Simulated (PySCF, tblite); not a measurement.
**C₂H₁₁BP₂: geometry, infrared bands and NMR shifts**

Aim: predict the infrared bands and NMR shifts of C₂H₁₁BP₂ (`[BH3-][P@@H+](C)CP`).

Programs: tblite 0.8.0 and PySCF 2.14.0, with density-fitted response routines of our own. Each step states its level of theory. These are calculated values for one molecule in the gas phase, unless marked as measured. Atoms count from 0, in the outputs and in this text.

## (1) The starting structure

16 atoms, charge 0, multiplicity 1; geometry from: force field or distance geometry start.

Bonds of the start (Å): B0–P1 1.86, P1–C2 1.80, P1–C3 1.79, C3–P4 1.87, B0–H5 1.18, B0–H6 1.19, B0–H7 1.21, P1–H8 1.43, C2–H9 1.11, C2–H10 1.10, C2–H11 1.12, C3–H12 1.08, C3–H13 1.12, P4–H14 1.45, P4–H15 1.45.

## (2) Relaxing the molecule with GFN2-xTB

What the job is given:

```
{"job": {"kind": "relax", "xc": "GFN2-xTB", "basis": "xTB"}, "charge": 0, "multiplicity": 1}
B     -0.945800     1.655800     0.241200
P     -0.238700    -0.062700     0.253700
C     -1.567500    -1.225500    -0.092000
C      1.094100    -0.349200    -0.901300
P      2.683700    -0.426000     0.088800
H     -0.157400     2.514700     0.441200
H     -1.577400     1.908700    -0.736500
H     -1.728200     1.730800     1.159500
H      0.236600    -0.305800     1.581400
H     -2.278500    -1.287600     0.756200
H     -1.103400    -2.208100    -0.287800
H     -2.127400    -0.955300    -1.019800
H      1.143800     0.334100    -1.731900
H      0.959700    -1.385900    -1.314800
H      2.371800    -0.847000     1.445900
H      3.227000     0.917700     0.104800
```

Command:

```
> OMP_NUM_THREADS=1 python probes_run.py task.json out
```

This one command runs all jobs of the session in turn.

What it wrote:

```text
step      E/eV     max force
  0    -438.10577    2.898
  1    -438.47473    2.076
  2    -438.92728    1.148
  3    -439.06901    1.173
  4    -439.17293    0.816
  5    -439.21442    0.430
  6    -439.23257    0.296
  7    -439.24332    0.279
  8    -439.25410    0.249
  9    -439.26167    0.212
 10    -439.26695    0.211
 11    -439.27080    0.143
 12    -439.27535    0.191
 13    -439.28069    0.210
 14    -439.28527    0.158
 15    -439.28799    0.122
 16    -439.28980    0.106
 17    -439.29172    0.131
 18    -439.29416    0.128
 19    -439.29714    0.129
 20    -439.30067    0.165
 21    -439.30493    0.195
 22    -439.31017    0.217
 23    -439.31609    0.203
 24    -439.32190    0.172
 25    -439.32777    0.195
 26    -439.33486    0.232
 27    -439.34333    0.244
 28    -439.35135    0.225
 29    -439.35735    0.144
 30    -439.36090    0.136
 31    -439.36286    0.120
 32    -439.36438    0.181
 33    -439.36699    0.113
 34    -439.36944    0.079
 35    -439.37089    0.080
 36    -439.37186    0.097
 37    -439.37276    0.103
 38    -439.37411    0.100
 39    -439.37539    0.137
 40    -439.37655    0.119
 41    -439.37761    0.114
 42    -439.37885    0.146
 43    -439.38024    0.134
 44    -439.38135    0.093
 45    -439.38192    0.054
 46    -439.38225    0.054
 47    -439.38262    0.077
 48    -439.38313    0.080
 49    -439.38364    0.071
 50    -439.38396    0.044
 51    -439.38413    0.038
 52    -439.38429    0.045
 53    -439.38454    0.045
 54    -439.38482    0.039
 55    -439.38510    0.044
 56    -439.38538    0.049
 57    -439.38570    0.055
 58    -439.38608    0.065
 59    -439.38649    0.068
 60    -439.38683    0.057
 61    -439.38707    0.040
 62    -439.38725    0.037
 63    -439.38745    0.045
 64    -439.38772    0.070
 65    -439.38812    0.082
 66    -439.38857    0.063
 67    -439.38894    0.041
 68    -439.38921    0.035
 69    -439.38943    0.039
 70    -439.38966    0.039
 71    -439.38989    0.033
 72    -439.39010    0.035
 73    -439.39031    0.045
 74    -439.39059    0.063
 75    -439.39100    0.066
 76    -439.39146    0.053
 77    -439.39186    0.055
 78    -439.39220    0.045
 79    -439.39260    0.055
 80    -439.39315    0.067
 81    -439.39385    0.061
 82    -439.39449    0.049
 83    -439.39503    0.049
 84    -439.39558    0.053
 85    -439.39620    0.050
 86    -439.39679    0.075
 87    -439.39730    0.061
 88    -439.39759    0.030
 89    -439.39777    0.027
 90    -439.39787    0.025
 91    -439.39807    0.018
 92    -439.39818    0.021
 93    -439.39831    0.029
 94    -439.39839    0.034
 95    -439.39851    0.035
 96    -439.39866    0.033
 97    -439.39885    0.027
 98    -439.39905    0.026
 99    -439.39924    0.024
100    -439.39944    0.034
101    -439.39968    0.045
102    -439.39993    0.039
103    -439.40020    0.039
104    -439.40057    0.037
105    -439.40108    0.067
106    -439.40181    0.091
107    -439.40249    0.084
108    -439.40294    0.044
109    -439.40325    0.030
110    -439.40340    0.025
111    -439.40352    0.026
112    -439.40371    0.030
113    -439.40392    0.029
114    -439.40412    0.027
115    -439.40426    0.032
116    -439.40439    0.037
117    -439.40451    0.026
118    -439.40469    0.021
119    -439.40477    0.021
120    -439.40489    0.026
121    -439.40501    0.029
122    -439.40520    0.039
123    -439.40542    0.033
124    -439.40560    0.034
125    -439.40569    0.029
126    -439.40578    0.030
127    -439.40588    0.038
128    -439.40600    0.027
129    -439.40611    0.018
130    -439.40620    0.021
131    -439.40628    0.021
132    -439.40636    0.018
133    -439.40643    0.015
134    -439.40650    0.016
135    -439.40655    0.015
136    -439.40660    0.013
137    -439.40663    0.012
138    -439.40665    0.010
139    -439.40666    0.008
```

The steps of the relaxation: (not every step is listed)

```tsv
step	energy from step 0 (eV)	largest force (eV/Å)
0	0.0000	2.8979
1	-0.3690	2.0763
2	-0.8215	1.1477
3	-0.9632	1.1729
4	-1.0672	0.8161
5	-1.1087	0.4304
6	-1.1268	0.2956
7	-1.1375	0.2786
8	-1.1483	0.2487
20	-1.1949	0.1655
32	-1.2586	0.1807
44	-1.2756	0.0926
56	-1.2796	0.0491
68	-1.2834	0.0348
80	-1.2874	0.0669
92	-1.2924	0.0213
104	-1.2948	0.0367
116	-1.2986	0.0372
128	-1.3002	0.0266
134	-1.3007	0.0158
135	-1.3008	0.0146
136	-1.3008	0.0126
137	-1.3009	0.0118
138	-1.3009	0.0105
139	-1.3009	0.0077
```

Close pairs (by a distance rule), those that changed most:

```tsv
bond	before (Å)	after (Å)	change (Å)
P4–H15	1.449	1.391	-0.058
P1–C3	1.787	1.844	+0.057
P4–H14	1.455	1.400	-0.055
B0–P1	1.858	1.911	+0.053
P1–H8	1.431	1.399	-0.032
P1–C2	1.799	1.831	+0.032
C3–H13	1.124	1.095	-0.029
C2–H11	1.117	1.090	-0.027
```

The end geometry stands in the next job.

## (3) Harmonic vibrations with GFN2-xTB

What the job is given:

```
{"job": {"kind": "ir", "xc": "GFN2-xTB", "basis": "xTB"}, "charge": 0, "multiplicity": 1}
B     -0.712621     1.720575     0.477050
P     -0.286584    -0.139350     0.370056
C     -1.652623    -1.206707    -0.219003
C      1.093901    -0.645659    -0.742765
P      2.746505     0.079874    -0.265412
H      0.236053     2.281674     0.926670
H     -0.940391     2.003111    -0.662605
H     -1.673949     1.774903     1.178081
H      0.086924    -0.852495     1.514002
H     -2.490773    -1.108990     0.469211
H     -1.354103    -2.251429    -0.289464
H     -1.969568    -0.847051    -1.197876
H      0.857923    -0.296971    -1.754371
H      1.184038    -1.736357    -0.776605
H      2.593233    -0.149492     1.106907
H      2.274438     1.383307    -0.145286
```

What it wrote:

```text
mode    cm-1     km/mol
  1      51.9      2.50
  2     133.1      3.31
  3     145.9      6.60
  4     155.2      3.58
  5     168.2      1.18
  6     184.2      2.21
  7     195.8      7.48
  8     244.1      0.33
  9     532.8      1.00
 10     603.4      1.95
 11     663.5      2.72
 12     673.2     22.94
 13     728.3     18.83
 14     752.5     14.44
 15     762.1     80.56
 16     788.6     30.28
 17     834.6      6.98
 18     853.0      2.49
 19     885.7     56.07
 20     939.0    104.66
 21     957.9     97.13
 22    1069.2     55.35
 23    1089.4     95.50
 24    1132.0      6.33
 25    1153.4      3.81
 26    1198.9     41.04
 27    1208.5     30.09
 28    1314.7      6.00
 29    1394.8      0.32
 30    1423.8      2.35
 31    1437.2      5.47
 32    2235.7     45.82
 33    2252.2    306.36
 34    2341.6    110.11
 35    2396.7    151.18
 36    2440.8    201.21
 37    2448.8    113.67
 38    2916.3      9.21
 39    2924.8      1.28
 40    2994.8      2.66
 41    3000.5     10.46
 42    3009.9      7.22
```

The strongest bands and the atoms that carry them (share of the mass-weighted mode):

```tsv
cm⁻¹	km/mol	atoms
939	104.7	H8 34 %, H14 20 %, C3 16 %
958	97.1	H8 45 %, H11 18 %, C2 13 %, H10 12 %
1089	95.5	H6 27 %, H7 23 %, H5 23 %, B0 15 %
2252	306.4	H8 55 %, H14 36 %
2342	110.1	H15 86 %, H14 10 %
2397	151.2	H6 92 %
2441	201.2	H7 54 %, H5 36 %
2449	113.7	H5 56 %, H7 39 %
```

## (4) Shielding tensors: PBE0/pcSseg-1

Same as in step 3 but for these lines:

```diff
@@ -1,2 +1,2 @@
-{"job": {"kind": "ir", "xc": "GFN2-xTB", "basis": "xTB"}, "charge": 0, "multiplicity": 1}
+{"job": {"kind": "nmr", "xc": "PBE0", "basis": "pcSseg-1"}, "charge": 0, "multiplicity": 1}
 B     -0.712621     1.720575     0.477050
```

With the program's defaults for keys left out, this is: GIAO PBE0/pcSseg-1 NMR shielding, non-relativistic, gas phase.

What it wrote:

```text
coarse grid: 13328 points
cycle   1  E = -789.8330474011  dE =  2.211e-01  |g| = 4.458e-01  |ddm| = 3.360e+00
cycle   2  E = -789.8377856375  dE = -4.738e-03  |g| = 4.294e-01  |ddm| = 1.098e+00
cycle   3  E = -789.8959386407  dE = -5.815e-02  |g| = 2.759e-02  |ddm| = 5.523e-01
cycle   4  E = -789.8961244557  dE = -1.858e-04  |g| = 1.345e-02  |ddm| = 6.660e-02
cycle   5  E = -789.8961797101  dE = -5.525e-05  |g| = 4.039e-03  |ddm| = 2.420e-02
cycle   6  E = -789.8961837474  dE = -4.037e-06  |g| = 1.095e-03  |ddm| = 4.820e-03
final grid: 116568 points
cycle   7  E = -789.9265001410  dE = -3.544e-05  |g| = 6.849e-03  |ddm| = 2.997e-02
cycle   8  E = -789.9264985195  dE =  1.621e-06  |g| = 7.379e-03  |ddm| = 1.243e-02
cycle   9  E = -789.9265127344  dE = -1.421e-05  |g| = 6.042e-04  |ddm| = 6.891e-03
cycle  10  E = -789.9265128421  dE = -1.077e-07  |g| = 1.613e-04  |ddm| = 9.632e-04
cycle  11  E = -789.9265128491  dE = -6.996e-09  |g| = 4.965e-05  |ddm| = 2.272e-04
cycle  12  E = -789.9265128498  dE = -6.958e-10  |g| = 1.233e-05  |ddm| = 6.844e-05
converged SCF energy = -789.9265128498

GIAO shielding tensors (ppm)
atom      isotropic    diamagn.    paramagn.     s11        s22        s33       span
  0 B      152.410     190.281     -37.871    147.033    151.200    158.998     11.964
  1 P      343.631     968.880    -625.249    304.295    335.479    391.118     86.823
  2 C      172.621     255.777     -83.157    157.814    170.793    189.256     31.442
  3 C      172.885     260.213     -87.328    163.586    168.815    186.254     22.668
  4 P      502.318     965.476    -463.158    441.187    489.703    576.065    134.879
  5 H       30.609      29.903       0.707     26.436     30.520     34.872      8.437
  6 H       31.210      30.140       1.070     28.051     29.550     36.028      7.977
  7 H       30.979      29.674       1.305     27.351     29.343     36.242      8.891
  8 H       27.266      32.426      -5.160     23.205     26.092     32.502      9.297
  9 H       30.285      30.449      -0.163     25.237     27.660     37.959     12.723
 10 H       30.386      31.483      -1.098     25.500     28.459     37.198     11.698
 11 H       30.404      31.686      -1.282     26.593     28.282     36.337      9.744
 12 H       30.545      33.328      -2.783     25.758     29.269     36.609     10.851
 13 H       30.245      32.950      -2.705     24.162     29.554     37.018     12.856
 14 H       29.336      30.469      -1.133     24.540     28.428     35.041     10.500
 15 H       28.218      29.987      -1.769     22.462     28.510     33.682     11.219
```

Run time: 22 s. Hardware: 1 thread of Arm Neoverse V1, shared host; peak memory 0.73 GiB.

The references, computed at this level on geometries of the same kind, shield at (ppm): ¹H TMS 31.72, ¹³C TMS 186.9, ³¹P H3PO4 318.4, ¹¹B BF3·OEt2 100.1. Their shielding less the atom's gives the shift. The references are single molecules in the gas phase. Atoms listed in one row are averaged.

```tsv
atoms	environment	σ (ppm)	δ (ppm)	δ scaled to CDCl3
C2	methyl carbon bonded to P	172.6	14.3	12.0
C3	sp3 CH2 bonded to 2 P	172.9	14.0	11.8
H8	hydrogen on a phosphorus bonded to 2 C, B	27.27	4.45	–
H14, H15	hydrogen on a phosphorus bonded to C	28.78	2.94	–
H13	hydrogen on an sp3 CH2 bonded to 2 P	30.24	1.47	1.49
H9, H10, H11	hydrogen on a methyl carbon bonded to P	30.36	1.36	1.39
H12	hydrogen on an sp3 CH2 bonded to 2 P	30.55	1.17	1.21
H5, H6, H7	hydrogen on a boron bonded to P	30.93	0.78	–
B0	boron bonded to P, 3 H	152.4	-52.3	–
P1	phosphorus bonded to 2 C, B, H	343.6	-25.3	–
P4	phosphorus bonded to C, 2 H	502.3	-183.9	–
```

The scaled column applies a straight-line fit of computed shieldings to shifts measured in CDCl3 (root-mean-square error 0.16 ppm for H, 1.9 ppm for C).

The run also stored atomic charges by several schemes (e):

```tsv
atoms	Mulliken	IAO	Hirshfeld	ESP fit
B0	-0.21	-0.68	-0.16	-0.32
P1	0.27	0.92	0.36	0.49
C2	-0.48	-0.63	-0.15	-0.60
C3	-0.67	-0.64	-0.15	-0.12
P4	0.12	0.20	0.09	-0.33
```

Mayer bond orders: B0–P1 0.83, P1–C2 0.99, P1–C3 0.94, C3–P4 0.97.

The fields below are evaluated on a grid from the run's orbitals.

Frontier orbitals at PBE0/pcSseg-1, with the share of their density that lies nearest to each atom:

```tsv
orbital	energy (eV)	lies on
HOMO	-7.64	P4 61 %; H14, H15 about 8 % each; C3 8 %
LUMO	0.02	P4 21 %; P1 12 %; H8, H13, H14 about 11 % each
```

ELF in a plane through or near 6 of the atoms.

Values, 10 rows by 14 columns:
```
0.00 0.00 0.00 0.00 0.00 0.00 0.00 0.00 0.00 0.00 0.00 0.00 0.00 0.00
0.00 0.00 0.00 0.00 0.00 0.05 0.04 0.03 0.11 0.04 0.00 0.00 0.00 0.00
0.00 0.00 0.00 0.00 0.67 1.00 0.97 0.51 0.98 0.97 0.20 0.00 0.00 0.00
0.00 0.00 0.01 0.06 0.04 0.96 0.94 0.76 0.75 0.56 0.02 0.00 0.00 0.00
0.00 0.00 0.31 0.97 0.87 0.03 0.58 0.83 0.73 0.05 0.23 0.28 0.00 0.00
0.00 0.20 0.51 0.30 0.38 0.36 0.81 0.34 0.69 0.38 0.86 0.82 0.04 0.00
0.02 0.75 0.98 0.49 0.49 0.72 0.68 0.27 0.20 0.95 0.77 0.11 0.01 0.00
0.00 0.21 0.87 0.82 0.10 0.58 1.00 0.77 0.03 0.98 0.94 0.08 0.00 0.00
0.00 0.00 0.01 0.01 0.00 0.02 0.35 0.03 0.00 0.00 0.00 0.00 0.00 0.00
0.00 0.00 0.00 0.00 0.00 0.00 0.00 0.00 0.00 0.00 0.00 0.00 0.00 0.00
```
The map spans 10.6 Å across and 10.1 Å up, centred on the molecule. Atoms in the plane (x, y in Å): B0 (0.2, 1.9), C2 (1.9, -0.7), P4 (-2.6, -0.8), H5 (-0.9, 2.3), H10 (2.0, -1.7), H13 (-0.6, -2.2).

log10 of the density (e/Å³) in the same plane.

Values, 10 rows by 14 columns:
```
-4.0 -4.0 -4.0 -4.0 -4.0 -4.0 -3.9 -3.8 -3.8 -4.0 -4.0 -4.0 -4.0 -4.0
-4.0 -4.0 -4.0 -4.0 -3.1 -2.6 -2.4 -2.3 -2.3 -2.6 -3.2 -4.0 -4.0 -4.0
-4.0 -4.0 -4.0 -3.1 -1.9 -0.9 -0.5 -0.6 -0.4 -1.2 -2.3 -3.3 -4.0 -4.0
-4.0 -3.7 -2.7 -2.1 -1.6 -0.6 -0.1  1.2 -0.2 -1.2 -2.2 -3.1 -4.0 -4.0
-3.7 -2.7 -1.6 -0.6 -0.7 -1.3 -0.6  0.0 -0.4 -1.2 -1.4 -1.8 -3.0 -4.0
-3.0 -2.0 -0.8 -0.1 -0.2 -0.6 -0.2  0.6  0.0  0.2  0.0 -0.8 -2.4 -3.6
-2.8 -1.7 -0.6 -0.1 -0.2 -0.1  0.1 -0.7 -0.8  0.2 -0.3 -1.4 -2.7 -3.9
-2.9 -2.4 -1.6 -1.3 -1.4 -0.9 -0.2 -1.1 -1.7 -1.0 -1.3 -2.2 -3.5 -4.0
-3.7 -3.7 -2.9 -2.7 -2.8 -2.4 -2.1 -2.5 -3.1 -2.9 -3.1 -3.7 -4.0 -4.0
-4.0 -4.0 -4.0 -4.0 -4.0 -4.0 -4.0 -4.0 -4.0 -4.0 -4.0 -4.0 -4.0 -4.0
```
The map spans 10.6 Å across and 10.1 Å up, centred on the molecule. Atoms in the plane (x, y in Å): B0 (0.2, 1.9), C2 (1.9, -0.7), P4 (-2.6, -0.8), H5 (-0.9, 2.3), H10 (2.0, -1.7), H13 (-0.6, -2.2).

On the surface of density 0.002 e/bohr³ the electrostatic potential runs from -1.37 to 1.41 V.

## (5) Outcome

| quantity | value |
| --- | --- |
| strongest single infrared mode (GFN2-xTB) | 2252 cm⁻¹, 306 km/mol |
| zero-point energy (GFN2-xTB) | 75.2 kcal/mol |
| ¹³C shifts against TMS (PBE0/pcSseg-1) | 14.3, 14.0 ppm |
| ¹H shifts against TMS (PBE0/pcSseg-1, means over atoms taken as alike) | 4.45, 2.94, 1.47, 1.36, 1.17, 0.78 ppm |
| ¹¹B shifts against BF3·OEt2 (PBE0/pcSseg-1) | -52.3 ppm |
| ³¹P shifts against H3PO4 (PBE0/pcSseg-1) | -25.3, -183.9 ppm |
| surface potential, least and greatest | -1.37 V and 1.41 V |

**Reading.** Relaxing lowered the energy by 1.301 eV in 139 steps; the bonded pair that moved most is P4–H15 (with another pair as far), from 1.449 to 1.391 Å. No mode is imaginary among the 42: a minimum at this level. The strongest single mode, at 2252 cm⁻¹, moves mainly H8 and H14. GFN2-xTB is a fitted tight-binding method: band positions and strengths are rough. Its intensities can rank the bands wrongly. At PBE0/pcSseg-1: The largest span, 135 ppm, is at P4, where the paramagnetic term is -463 ppm.
